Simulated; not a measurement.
# YIr2: a trial structure relaxed, part 2 of 3

Aim: relax YIr2 from this start, Cu2Sb type (P4/nmm, No. 129), and see where it ends.

DFT PBE, scalar-relativistic, plane waves, PAW.

## 3. Rough relaxation on the coarse mesh

Contents of input.yaml:

```yaml
crystal:
  lattice:
    - [4.0654211242, 0.0, 0.0]
    - [0.0, 4.0654211242, 0.0]
    - [0.0, 0.0, 6.203026069]
  atoms:
    - { symbol: "Y", position: [0.0, 0.5, 0.7] }
    - { symbol: "Y", position: [0.5, 0.0, 0.3] }
    - { symbol: Ir, position: [0.0, 0.0, 0.0] }
    - { symbol: Ir, position: [0.5, 0.5, 0.0] }
    - { symbol: Ir, position: [0.0, 0.5, 0.27] }
    - { symbol: Ir, position: [0.5, 0.0, 0.73] }
basis:
  ecutwfc: 420
kpoints:
  mp_grid: { grid: [4, 4, 4] }
hamiltonian:
  xc: pbe
scf:
  occupations: { method: gaussian, width: 0.1 }
  lower_state_search: "off"
output:
  forces: true
  stress: true
  eigenvalues: true
relax:
  adjacent_minimum: "off"
  f_tol: 0.04
  max_steps: 70
  cell: { stress_tol: 0.4 }
```

Launch:

```sh
$ dft run input.yaml --threads 1 --pin off --max-ram 2560MiB --backend cpu --events-out ev --progress --plain --runs-dir out
```

Output:

```text
Warning: RAYON_NUM_THREADS=1 ignored (pool sized by the plan → 1); use --threads N
Engine: dft, x86_64-unknown-linux-gnu
Pseudopotentials: kind: paw
Pseudopotential: Y, paw, valence charge 11, recommended cutoff 420 eV (normal), Y.paw
Pseudopotential: Ir, paw, valence charge 17, recommended cutoff 420 eV (normal), Ir.paw
Functional definition: PBE
  parameter kappa = 0.804
  parameter beta = 0.06672455060314922
  exchange = pbe_x(kappa = kappa, mu = beta*pi^2/3)
  correlation = pbe_c(beta = beta)
Crystal: 6 atoms, lattice volume = 102.521 Å³
Basis set: ecut = 420 eV, 2013 PW (Γ), exchange–correlation on 60×60×90 points (8 copies of the dense FFT grid, shifted against one another)
Bands: 54, of which v1, the nominal top of the filled ones, is band 45 counted from 1 (44 counted from 0)
Symmetry: 16 space group operations
Space group: P4/nmm (ITA 129), of the structure as read, at distance tolerance 4.7e-5 Å
k-points: 18 of 64
Non-local potential: Y, projectors of the file, l = 0: 3, l = 1: 2, l = 2: 2, l = 3: 1
Non-local potential: Ir, projectors of the file, l = 0: 3, l = 1: 2, l = 2: 2, l = 3: 1
PAW form: soft (Blöchl's): semilocal exchange-correlation on the pseudo side does not see the compensation charge
PAW one-centre angular grid: Y, 590 points (default); XC on 64 Gauss nodes
PAW one-centre angular grid: Ir, 590 points (default); XC on 64 Gauss nodes
Initial density: superposition of atomic densities (neutral atoms: chi_scale 0, normalization atom), corrected by the library's trained network
Initial wavefunctions: pseudopotential atomic-orbital guess
Functional: x = pbe(κ = 0.804, μ = 0.2195149727645171), c = pbe(β = 0.06672455060314922)
SCF iter   1: F=—  HF=-55438.614853 eV  |F-HF|=—  |Δ(HF+E_count)|=         —  Δρ=1.18e-2  dr2=8.61e-2  ethr=1.77e-3  ⟨swp⟩=5.0  Hψ=3280  notcnv=0
preconditioner: auto → Kerker (q_TF=auto, 2.670 Å⁻¹)  [metal: Δε(μ)=0.043 eV  Ē_g=9.720 eV  σ=0.100 eV  W_gap=0.23  n_scr=36 (ndim 8)  ℏωp=26.9 eV  f_vac=0.000  D(μ)=6.78/eV (n_scr^D=74)]
SCF iter   2: F=—  HF=-55438.600717 eV  |F-HF|=—  |Δ(HF+E_count)|=   1.41e-2  Δρ=6.01e-3  dr2=2.29e-2  ethr=9.56e-5  ⟨swp⟩=1.3  Hψ=1147  notcnv=0
SCF iter   3: F=—  HF=-55438.595665 eV  |F-HF|=—  |Δ(HF+E_count)|=   5.05e-3  Δρ=9.37e-4  dr2=9.02e-4  ethr=2.55e-5  ⟨swp⟩=2.3  Hψ=1401  notcnv=0
SCF iter   4: F=—  HF=-55438.595533 eV  |F-HF|=—  |Δ(HF+E_count)|=   1.32e-4  Δρ=1.85e-4  dr2=4.56e-5  ethr=1.00e-6  ⟨swp⟩=2.3  Hψ=1373  notcnv=0
SCF iter   5: F=—  HF=-55438.595494 eV  |F-HF|=—  |Δ(HF+E_count)|=   3.91e-5  Δρ=5.92e-5  dr2=4.12e-6  ethr=5.06e-8  ⟨swp⟩=2.0  Hψ=1292  notcnv=0
SCF iter   6: F=—  HF=-55438.595494 eV  |F-HF|=—  |Δ(HF+E_count)|=   1.32e-7  Δρ=1.22e-5  dr2=2.29e-7  ethr=4.58e-9  ⟨swp⟩=1.2  Hψ=973  notcnv=0
SCF iter   7: F=-55438.595494 eV  HF=-55438.595494 eV  |F-HF|=8.24e-9  |Δ(HF+E_count)|=   3.48e-8  Δρ=3.51e-6  dr2=2.23e-8  ethr=1.11e-10  ⟨swp⟩=8.4  Hψ=3426  notcnv=0
SCF 1 converged in 7 iterations: F = -55438.595494 eV  dr2 = 2.23e-8
relax step   1: F+E_penalty+E_count = -55438.59549447 eV  Δ(F+E_penalty+E_count) = +0.000e0 eV  max|allowed force component| = 2.901e0 eV/Å  Δτ_max = 0.0000 Å  P = +27.450 GPa  Ω = 102.521 Å³  (7 SCF iters, dr2 threshold 1.00e-7 eV, accepted)
Crystal: 6 atoms, lattice volume = 113.178 Å³
Basis set: ecut = 420 eV, 2165 PW (Γ), exchange–correlation on 60×60×90 points (8 copies of the dense FFT grid, shifted against one another)
Initial density: handed on by an earlier stage of this run
Initial wavefunctions: those handed on with the density
iter 1 solved again at ethr=1.35e-3 eV; its pass at ethr=3.10e-3 eV (dr2=1.22e0 eV) is discarded
SCF iter   1: F=—  HF=-55440.245085 eV  |F-HF|=—  |Δ(HF+E_count)|=         —  Δρ=1.67e-2  dr2=1.22e0  ethr=1.35e-3  ⟨swp⟩=1.0  Hψ=4309  notcnv=0
preconditioner: auto → Kerker (q_TF=auto, 2.626 Å⁻¹)  [metal: Δε(μ)=0.024 eV  Ē_g=9.218 eV  σ=0.100 eV  W_gap=0.13  n_scr=36 (ndim 8)  ℏωp=25.6 eV  f_vac=0.000  D(μ)=6.72/eV (n_scr^D=66)]
SCF iter   2: F=—  HF=-55440.141295 eV  |F-HF|=—  |Δ(HF+E_count)|=   1.04e-1  Δρ=9.46e-3  dr2=4.52e-1  ethr=1.35e-3  ⟨swp⟩=1.0  Hψ=972  notcnv=0
SCF iter   3: F=—  HF=-55440.076338 eV  |F-HF|=—  |Δ(HF+E_count)|=   6.50e-2  Δρ=1.67e-3  dr2=8.31e-3  ethr=5.03e-4  ⟨swp⟩=2.1  Hψ=1342  notcnv=0
SCF iter   4: F=—  HF=-55440.074621 eV  |F-HF|=—  |Δ(HF+E_count)|=   1.72e-3  Δρ=5.80e-4  dr2=5.42e-4  ethr=9.23e-6  ⟨swp⟩=2.3  Hψ=1393  notcnv=0
SCF iter   5: F=—  HF=-55440.074477 eV  |F-HF|=—  |Δ(HF+E_count)|=   1.45e-4  Δρ=1.92e-4  dr2=6.91e-5  ethr=6.02e-7  ⟨swp⟩=2.3  Hψ=1356  notcnv=0
SCF iter   6: F=—  HF=-55440.074475 eV  |F-HF|=—  |Δ(HF+E_count)|=   1.97e-6  Δρ=5.28e-5  dr2=4.33e-6  ethr=7.67e-8  ⟨swp⟩=1.6  Hψ=1046  notcnv=0
SCF iter   7: F=-55440.074475 eV  HF=-55440.074475 eV  |F-HF|=3.11e-8  |Δ(HF+E_count)|=   6.27e-7  Δρ=1.24e-5  dr2=1.81e-7  ethr=6.67e-10  ⟨swp⟩=6.9  Hψ=3651  notcnv=0
SCF 2 converged in 7 iterations: F = -55440.074475 eV  dr2 = 1.81e-7
relax step   2: F+E_penalty+E_count = -55440.07447524 eV  Δ(F+E_penalty+E_count) = -1.479e0 eV  max|allowed force component| = 1.344e0 eV/Å  Δτ_max = 0.1236 Å  P = +2.851 GPa  Ω = 113.178 Å³  energy of the carried Pulay correction = -3.021e-3 eV  (7 SCF iters, dr2 threshold 6.00e-7 eV, accepted)
Crystal: 6 atoms, lattice volume = 114.035 Å³
Basis set: ecut = 420 eV, 2207 PW (Γ), exchange–correlation on 60×60×90 points (8 copies of the dense FFT grid, shifted against one another)
SCF iter   1: F=—  HF=-55440.763688 eV  |F-HF|=—  |Δ(HF+E_count)|=         —  Δρ=2.15e-2  dr2=2.80e0  ethr=3.10e-3  ⟨swp⟩=7.0  Hψ=3655  notcnv=0
preconditioner: auto → Kerker (q_TF=auto, 2.623 Å⁻¹)  [metal: Δε(μ)=0.022 eV  Ē_g=9.192 eV  σ=0.100 eV  W_gap=0.12  n_scr=36 (ndim 8)  ℏωp=25.6 eV  f_vac=0.000  D(μ)=7.08/eV (n_scr^D=66)]
SCF iter   2: F=—  HF=-55440.601893 eV  |F-HF|=—  |Δ(HF+E_count)|=   1.62e-1  Δρ=1.12e-2  dr2=9.00e-1  ethr=3.10e-3  ⟨swp⟩=1.0  Hψ=1134  notcnv=0
SCF iter   3: F=—  HF=-55440.517041 eV  |F-HF|=—  |Δ(HF+E_count)|=   8.49e-2  Δρ=1.96e-3  dr2=1.69e-2  ethr=1.00e-3  ⟨swp⟩=2.0  Hψ=1054  notcnv=0  defer=6
SCF iter   4: F=—  HF=-55440.513914 eV  |F-HF|=—  |Δ(HF+E_count)|=   3.13e-3  Δρ=6.79e-4  dr2=1.25e-3  ethr=1.88e-5  ⟨swp⟩=2.2  Hψ=1197  notcnv=0  defer=13
SCF iter   5: F=—  HF=-55440.513730 eV  |F-HF|=—  |Δ(HF+E_count)|=   1.84e-4  Δρ=2.08e-4  dr2=5.89e-5  ethr=1.39e-6  ⟨swp⟩=2.2  Hψ=1237  notcnv=0  defer=13
SCF iter   6: F=—  HF=-55440.513713 eV  |F-HF|=—  |Δ(HF+E_count)|=   1.68e-5  Δρ=5.32e-5  dr2=4.16e-6  ethr=6.55e-8  ⟨swp⟩=2.4  Hψ=1423  notcnv=0  defer=35
SCF iter   7: F=-55440.513714 eV  HF=-55440.513714 eV  |F-HF|=2.09e-8  |Δ(HF+E_count)|=   5.47e-7  Δρ=1.27e-5  dr2=2.01e-7  ethr=6.67e-10  ⟨swp⟩=9.1  Hψ=3662  notcnv=0
SCF 3 converged in 7 iterations: F = -55440.513714 eV  dr2 = 2.01e-7
relax step   3: F+E_penalty+E_count = -55440.51371375 eV  Δ(F+E_penalty+E_count) = -4.392e-1 eV  max|allowed force component| = 1.013e0 eV/Å  Δτ_max = 0.1122 Å  P = +0.894 GPa  Ω = 114.035 Å³  energy of the carried Pulay correction = -3.251e-3 eV  (7 SCF iters, dr2 threshold 6.00e-7 eV, accepted)
[... from here on, the SCF cycles and remarks between the steps are left out ...]
relax step   4: F+E_penalty+E_count = -55440.66599445 eV  Δ(F+E_penalty+E_count) = -1.523e-1 eV  max|allowed force component| = 6.923e-1 eV/Å  Δτ_max = 0.0781 Å  P = +1.241 GPa  Ω = 114.242 Å³  energy of the carried Pulay correction = -3.306e-3 eV  (7 SCF iters, dr2 threshold 6.00e-7 eV, accepted)
relax step   5: F+E_penalty+E_count = -55440.72493462 eV  Δ(F+E_penalty+E_count) = -5.894e-2 eV  max|allowed force component| = 2.536e-1 eV/Å  Δτ_max = 0.0357 Å  P = +0.074 GPa  Ω = 115.048 Å³  energy of the carried Pulay correction = -3.521e-3 eV  (6 SCF iters, dr2 threshold 6.00e-7 eV, accepted)
relax step   6: F+E_penalty+E_count = -55440.73794861 eV  Δ(F+E_penalty+E_count) = -1.301e-2 eV  max|allowed force component| = 1.040e-1 eV/Å  Δτ_max = 0.0250 Å  P = -0.073 GPa  Ω = 115.218 Å³  energy of the carried Pulay correction = -3.566e-3 eV  (6 SCF iters, dr2 threshold 6.00e-7 eV, accepted)
relax step   7: F+E_penalty+E_count = -55440.73953897 eV  Δ(F+E_penalty+E_count) = -1.590e-3 eV  max|allowed force component| = 2.673e-2 eV/Å  Δτ_max = 0.0061 Å  P = +0.015 GPa  Ω = 115.024 Å³  energy of the carried Pulay correction = -3.514e-3 eV  (6 SCF iters, dr2 threshold 6.00e-7 eV, accepted)
relax step   8: F+E_penalty+E_count = -55440.76616634 eV  Δ(F+E_penalty+E_count) = -2.663e-2 eV  max|allowed force component| = 2.812e-2 eV/Å  Δτ_max = 0.0000 Å  P = +0.495 GPa  Ω = 115.024 Å³  stress off target by 1.38e0 GPa  SCF on the basis re-selected at this cell (its energy is not comparable with the rows above)  (6 SCF iters)
relax step   9: F+E_penalty+E_count = -55440.77205670 eV  Δ(F+E_penalty+E_count) = -5.890e-3 eV  max|allowed force component| = 6.966e-2 eV/Å  Δτ_max = 0.0090 Å  P = -0.661 GPa  Ω = 115.751 Å³  energy of the carried Pulay correction = -2.017e-4 eV  (6 SCF iters, dr2 threshold 6.00e-7 eV, accepted)
relax step  10: F+E_penalty+E_count = -55440.77371598 eV  Δ(F+E_penalty+E_count) = -1.659e-3 eV  max|allowed force component| = 4.749e-3 eV/Å  Δτ_max = 0.0051 Å  P = +0.063 GPa  Ω = 115.205 Å³  energy of the carried Pulay correction = -6.010e-5 eV  (6 SCF iters, dr2 threshold 6.00e-7 eV, accepted)
Basis set: ecut = 420 eV, 2241 PW (Γ), exchange–correlation on 54×54×100 points (8 copies of the dense FFT grid, shifted against one another)
iter 1 solved again at ethr=1.23e-7 eV; its pass at ethr=3.10e-3 eV (dr2=1.11e-4 eV) is discarded
SCF iter   1: F=—  HF=-55440.773744 eV  |F-HF|=—  |Δ(HF+E_count)|=         —  Δρ=1.03e-4  dr2=4.23e-7  ethr=1.23e-7  ⟨swp⟩=3.0  Hψ=5325  notcnv=0
preconditioner: auto → Resta (q_TF=auto, 2.618 Å⁻¹)  ε∞=8.6  [insulator: Δε(μ)=0.134 eV  Ē_g=9.223 eV  σ=0.100 eV  W_gap=0.63  n_scr=38 (ndim 8)  ℏωp=25.4 eV  f_vac=0.000  D(μ)=4.60/eV (n_scr^D=38)  ε∞_Penn≈8.6]
SCF iter   2: F=—  HF=-55440.773755 eV  |F-HF|=—  |Δ(HF+E_count)|=   1.11e-5  Δρ=5.22e-5  dr2=9.88e-8  ethr=4.70e-10  ⟨swp⟩=2.1  Hψ=1664  notcnv=0
iter 3 did not close the SCF: its close was put off for the readings that it lacked (scf_convergence_deferred on its scf_iter line)
SCF iter   3: F=-55440.773766 eV  HF=-55440.773766 eV  |F-HF|=2.40e-8  |Δ(HF+E_count)|=   1.12e-5  Δρ=2.67e-6  dr2=8.09e-10  ethr=1.10e-10  ⟨swp⟩=2.5  Hψ=1769  notcnv=0
iter 4 did not close the SCF: its close was put off for the readings that it lacked (scf_convergence_deferred on its scf_iter line)
SCF iter   4: F=-55440.773766 eV  HF=-55440.773766 eV  |F-HF|=2.18e-11  |Δ(HF+E_count)|=   2.41e-8  Δρ=2.22e-7  dr2=2.27e-11  ethr=1.00e-12  ⟨swp⟩=2.3  Hψ=1469  notcnv=0
iter 5 did not close the SCF: its close was put off for the readings that it lacked (scf_convergence_deferred on its scf_iter line)
SCF iter   5: F=-55440.773766 eV  HF=-55440.773766 eV  |F-HF|=7.28e-12  |Δ(HF+E_count)|=  1.46e-11  Δρ=4.97e-8  dr2=2.56e-12  ethr=1.00e-12  ⟨swp⟩=1.0  Hψ=972  notcnv=0
iter 6 did not close the SCF: its close was put off for the readings that it lacked (scf_convergence_deferred on its scf_iter line)
SCF iter   6: F=-55440.773766 eV  HF=-55440.773766 eV  |F-HF|=1.46e-11  |Δ(HF+E_count)|=  7.28e-12  Δρ=1.37e-8  dr2=2.55e-13  ethr=1.00e-12  ⟨swp⟩=1.0  Hψ=972  notcnv=0
SCF iter   7: F=-55440.773766 eV  HF=-55440.773766 eV  |F-HF|=7.28e-12  |Δ(HF+E_count)|=  1.46e-11  Δρ=2.78e-9  dr2=1.61e-14  ethr=1.00e-12  ⟨swp⟩=1.0  Hψ=2016  notcnv=0
SCF 11 converged in 7 iterations: F = -55440.773766 eV  dr2 = 1.61e-14
relax step  11: F+E_penalty+E_count = -55440.77376618 eV  Δ(F+E_penalty+E_count) = -5.020e-5 eV  max|allowed force component| = 4.674e-3 eV/Å  Δτ_max = 0.0000 Å  P = +0.061 GPa  Ω = 115.205 Å³  stress off target by 9.73e-2 GPa  SCF on the basis re-selected at this cell (its energy is not comparable with the rows above)  (7 SCF iters)
basis re-selected at this cell: Δ(F+E_penalty+E_count) = -5.020e-5 eV, ΔP = -0.003 GPa vs the last step (what re-selecting the basis moved, of the pressure what is left beyond the Pulay correction that the steps carried, after the strain that the cell walked since its last selection, with what the two solves' SCF thresholds leave and, on support functions, any second-order correction that the steps lacked; it is no measure of the basis error at this ecutwfc). The dense FFT grid was sized anew with the basis: this SCF ran on 27×27×50 points, the steps before it on 27×27×48, so part of this shift can come from that change (see relax.cell in the input reference). This SCF's stress stands 9.73e-2 GPa from its target on what of the cell is left free (relax.cell.stress_tol is 4.00e-1 GPa) and its largest allowed force component is 4.67e-3 eV/Å (relax.f_tol is 4.00e-2 eV/Å): within both
SCF converged after 7 iterations
Free energy (F): -55440.773766 eV
Harris-Foulkes:  -55440.773766 eV  (|F-HF|=7.28e-12)
Internal energy: -55440.750767 eV  (E = F + TS)
E sigma→0 (E₀):  -55440.762267 eV
Entropy (-TS):   -0.022999 eV (-3.833 meV/atom)
Fermi energy:    17.387414 eV
--- Per-component energies (eV) ---
  E_band       = -886.811791
  E_kinetic    = 3105.705972
  E_local      = -8456.905718  (includes V_loc(G=0)·N_el)
  E_nonlocal   = 395.212763
  E_hartree    = 3352.212080
  E_xc         = -1418.775107
  E_vxc        = -1598.667795  (∫ρ·V_xc dr)
  E_paw        = -42545.867172  (= ΣΔE_a)
  E_vpaw       = -1036.581422  (= ΣTr[D̂ρ^β])
  E_aug_tail   = 0.000260  (compensation charges beyond the density's cutoff)
  E_ewald      = -9872.333844
  E_smearing   = -0.022999  (= −TS)
  E_closure    = -0.000000  (closes the sum)
  Σ components = -55440.773766   (vs F -55440.773766, Δ=0.00e0)
--- Forces (eV/Å), atoms counted from 1 ---
  atom   1  Y      0.00000000     0.00000000    -0.00314030
  atom   2  Y      0.00000000     0.00000000     0.00314030
  atom   3  Ir     0.00000000     0.00000000    -0.00000000
  atom   4  Ir     0.00000000     0.00000000     0.00000000
  atom   5  Ir     0.00000000     0.00000000     0.00467374
  atom   6  Ir     0.00000000     0.00000000    -0.00467374
  max |Σ_I F_I| component: 0.00e0 eV/Å
--- Stress (GPa, compression-positive) ---
        0.097256       0.000000       0.000000
        0.000000       0.097256       0.000000
        0.000000       0.000000      -0.012760
  P = ⅓ Tr σ = 0.0606 GPa (0.606 kbar)
--- Band table (eV; the first three rows and the last of 18) ---
  k-point 0: bands = ["-74.6796", "-74.6524", "-74.1710", "-74.1696", "-31.6949", "-31.6949", "-31.6544", "-31.5439", "-31.4355", "-31.4355", "-31.0849", "-31.0849", "-31.0777", "-31.0777", "-31.0371", "-30.9773", "-24.2077", "-24.1694", "-4.3863", "-4.2838", "-4.2838", "-4.1905", "-4.1571", "-4.1571", "9.1255", "11.5773", "11.9923", "12.2251", "12.3297", "12.6722", "12.6722", "12.8989", "13.8216", "14.3328", "14.3328", "14.7482", "15.2805", "15.3645", "16.5589", "16.5589", "16.6652", "17.0679", "17.0679", "17.0946", "17.5062", "17.7095", "18.9058", "18.9565", "19.9947", "20.7215", "20.7215", "21.4657", "21.4657", "21.7692"]
  k-point 1: bands = ["-74.6796", "-74.6524", "-74.1710", "-74.1696", "-31.6949", "-31.6949", "-31.6544", "-31.5439", "-31.4355", "-31.4355", "-31.0850", "-31.0850", "-31.0776", "-31.0776", "-31.0365", "-30.9780", "-24.2072", "-24.1699", "-4.3816", "-4.2843", "-4.2843", "-4.1978", "-4.1565", "-4.1565", "9.2590", "11.5876", "12.0277", "12.2317", "12.4021", "12.5386", "12.6170", "12.6170", "13.6789", "14.3992", "14.3992", "14.6697", "15.4464", "15.4818", "16.3388", "16.6662", "16.6662", "17.1359", "17.1359", "17.2638", "17.4642", "17.8569", "18.8897", "18.9565", "20.0599", "20.3271", "20.3271", "20.8332", "20.8332", "21.8141"]
  k-point 2: bands = ["-74.6796", "-74.6524", "-74.1710", "-74.1696", "-31.6949", "-31.6949", "-31.6544", "-31.5439", "-31.4355", "-31.4355", "-31.0851", "-31.0851", "-31.0775", "-31.0775", "-31.0358", "-30.9787", "-24.2066", "-24.1704", "-4.3764", "-4.2848", "-4.2848", "-4.2055", "-4.1559", "-4.1559", "9.4162", "11.5405", "12.1214", "12.2111", "12.2385", "12.4907", "12.5666", "12.5666", "13.5241", "14.4558", "14.4558", "14.6045", "15.5148", "15.6786", "15.9527", "16.8928", "16.8928", "17.0956", "17.0956", "17.4454", "17.5067", "17.9744", "18.8318", "18.9565", "19.9624", "19.9624", "20.1353", "20.5200", "20.5200", "21.7809"]
  k-point 17: bands = ["-74.6652", "-74.6652", "-74.1709", "-74.1709", "-31.7365", "-31.7365", "-31.6362", "-31.6362", "-31.3820", "-31.3820", "-31.1194", "-31.1194", "-31.0514", "-31.0514", "-30.9851", "-30.9851", "-24.1772", "-24.1772", "-4.4212", "-4.4212", "-4.2634", "-4.2634", "-4.2384", "-4.2384", "11.6170", "11.6170", "12.0351", "12.0351", "14.0047", "14.0047", "14.2119", "14.2119", "14.3174", "14.3174", "14.8335", "14.8335", "15.3302", "15.3302", "16.0493", "16.0493", "16.4671", "16.4671", "16.4781", "16.4781", "17.5976", "17.5976", "17.8341", "17.8341", "18.3330", "18.3330", "19.8817", "19.8817", "20.0289", "20.0289"]
--- Relaxed structure (9 steps of the walk, 9 accepted, 2 SCFs on fresh bases) ---
  F+E_penalty+E_count = -55440.77376618 eV   max|allowed force component| = 4.674e-3 eV/Å   (the final SCF, on the basis selected at the relaxed cell)
  cell:  # Å, volume = 115.2048 Å³
    - [3.9861493786934052, 1.6624615325024235e-33, 0.0]
    - [1.0037503592467463e-33, 3.9861493786934052, 0.0]
    - [0.0, 0.0, 7.250426959346935]
  atoms:
    - { symbol: Y, position: [1.023957223750381e-35, 0.5, 0.6578529507156231] }
    - { symbol: Y, position: [0.5, -1.8813671882160797e-36, 0.34214704928437695] }
    - { symbol: Ir, position: [-2.3439984640068998e-36, -4.0094710568539095e-36, 0.0] }
    - { symbol: Ir, position: [0.5, 0.5, 0.0] }
    - { symbol: Ir, position: [-1.3447149082987e-35, 0.5, 0.246344938297485] }
    - { symbol: Ir, position: [0.5, 1.0794729768452608e-36, 0.7536550617025153] }
```

Wall time 37 s (1 thread of Intel Xeon 6975P-C (Granite Rapids), shared host); peak memory 0.45 GiB.

Relaxation path:

| step | energy from step 1 (eV/cell) | largest force component (eV/Å) | pressure (GPa) | volume (Å³) |
| --- | --- | --- | --- | --- |
| 1 | 0.0000 | 2.9006 | 27.45 | 102.52 |
| 2 | -1.4790 | 1.3436 | 2.85 | 113.18 |
| 3 | -1.9182 | 1.0129 | 0.89 | 114.04 |
| 4 | -2.0705 | 0.6923 | 1.24 | 114.24 |
| 5 | -2.1294 | 0.2536 | 0.07 | 115.05 |
| 6 | -2.1425 | 0.1040 | -0.07 | 115.22 |
| 7 | -2.1440 | 0.0267 | 0.02 | 115.02 |
| 8 | -2.1707 | 0.0281 | 0.50 | 115.02 |
| 9 | -2.1766 | 0.0697 | -0.66 | 115.75 |
| 10 | -2.1782 | 0.0047 | 0.06 | 115.20 |
| 11 | -2.1783 | 0.0047 | 0.06 | 115.20 |

Step 1 is the start. Steps 8, 11 each repeat the geometry before them on a plane-wave basis chosen anew, so the energy can jump there without any move.

|  | before | after | change |
| --- | --- | --- | --- |
| a (Å) | 4.065 | 3.986 | -1.9 % |
| b (Å) | 4.065 | 3.986 | -1.9 % |
| c (Å) | 6.203 | 7.250 | +16.9 % |
| volume (Å³/atom) | 17.09 | 19.20 | +12.4 % |
| shortest distance (Å) | 2.634 | 2.676 | +1.6 % |
| space group (0.01 Å) | P4/nmm | P4/nmm | same |

The run keeps the 16 symmetry operations of the start, so it could not have lowered the symmetry.

(Part 2 of 3 ends here.)
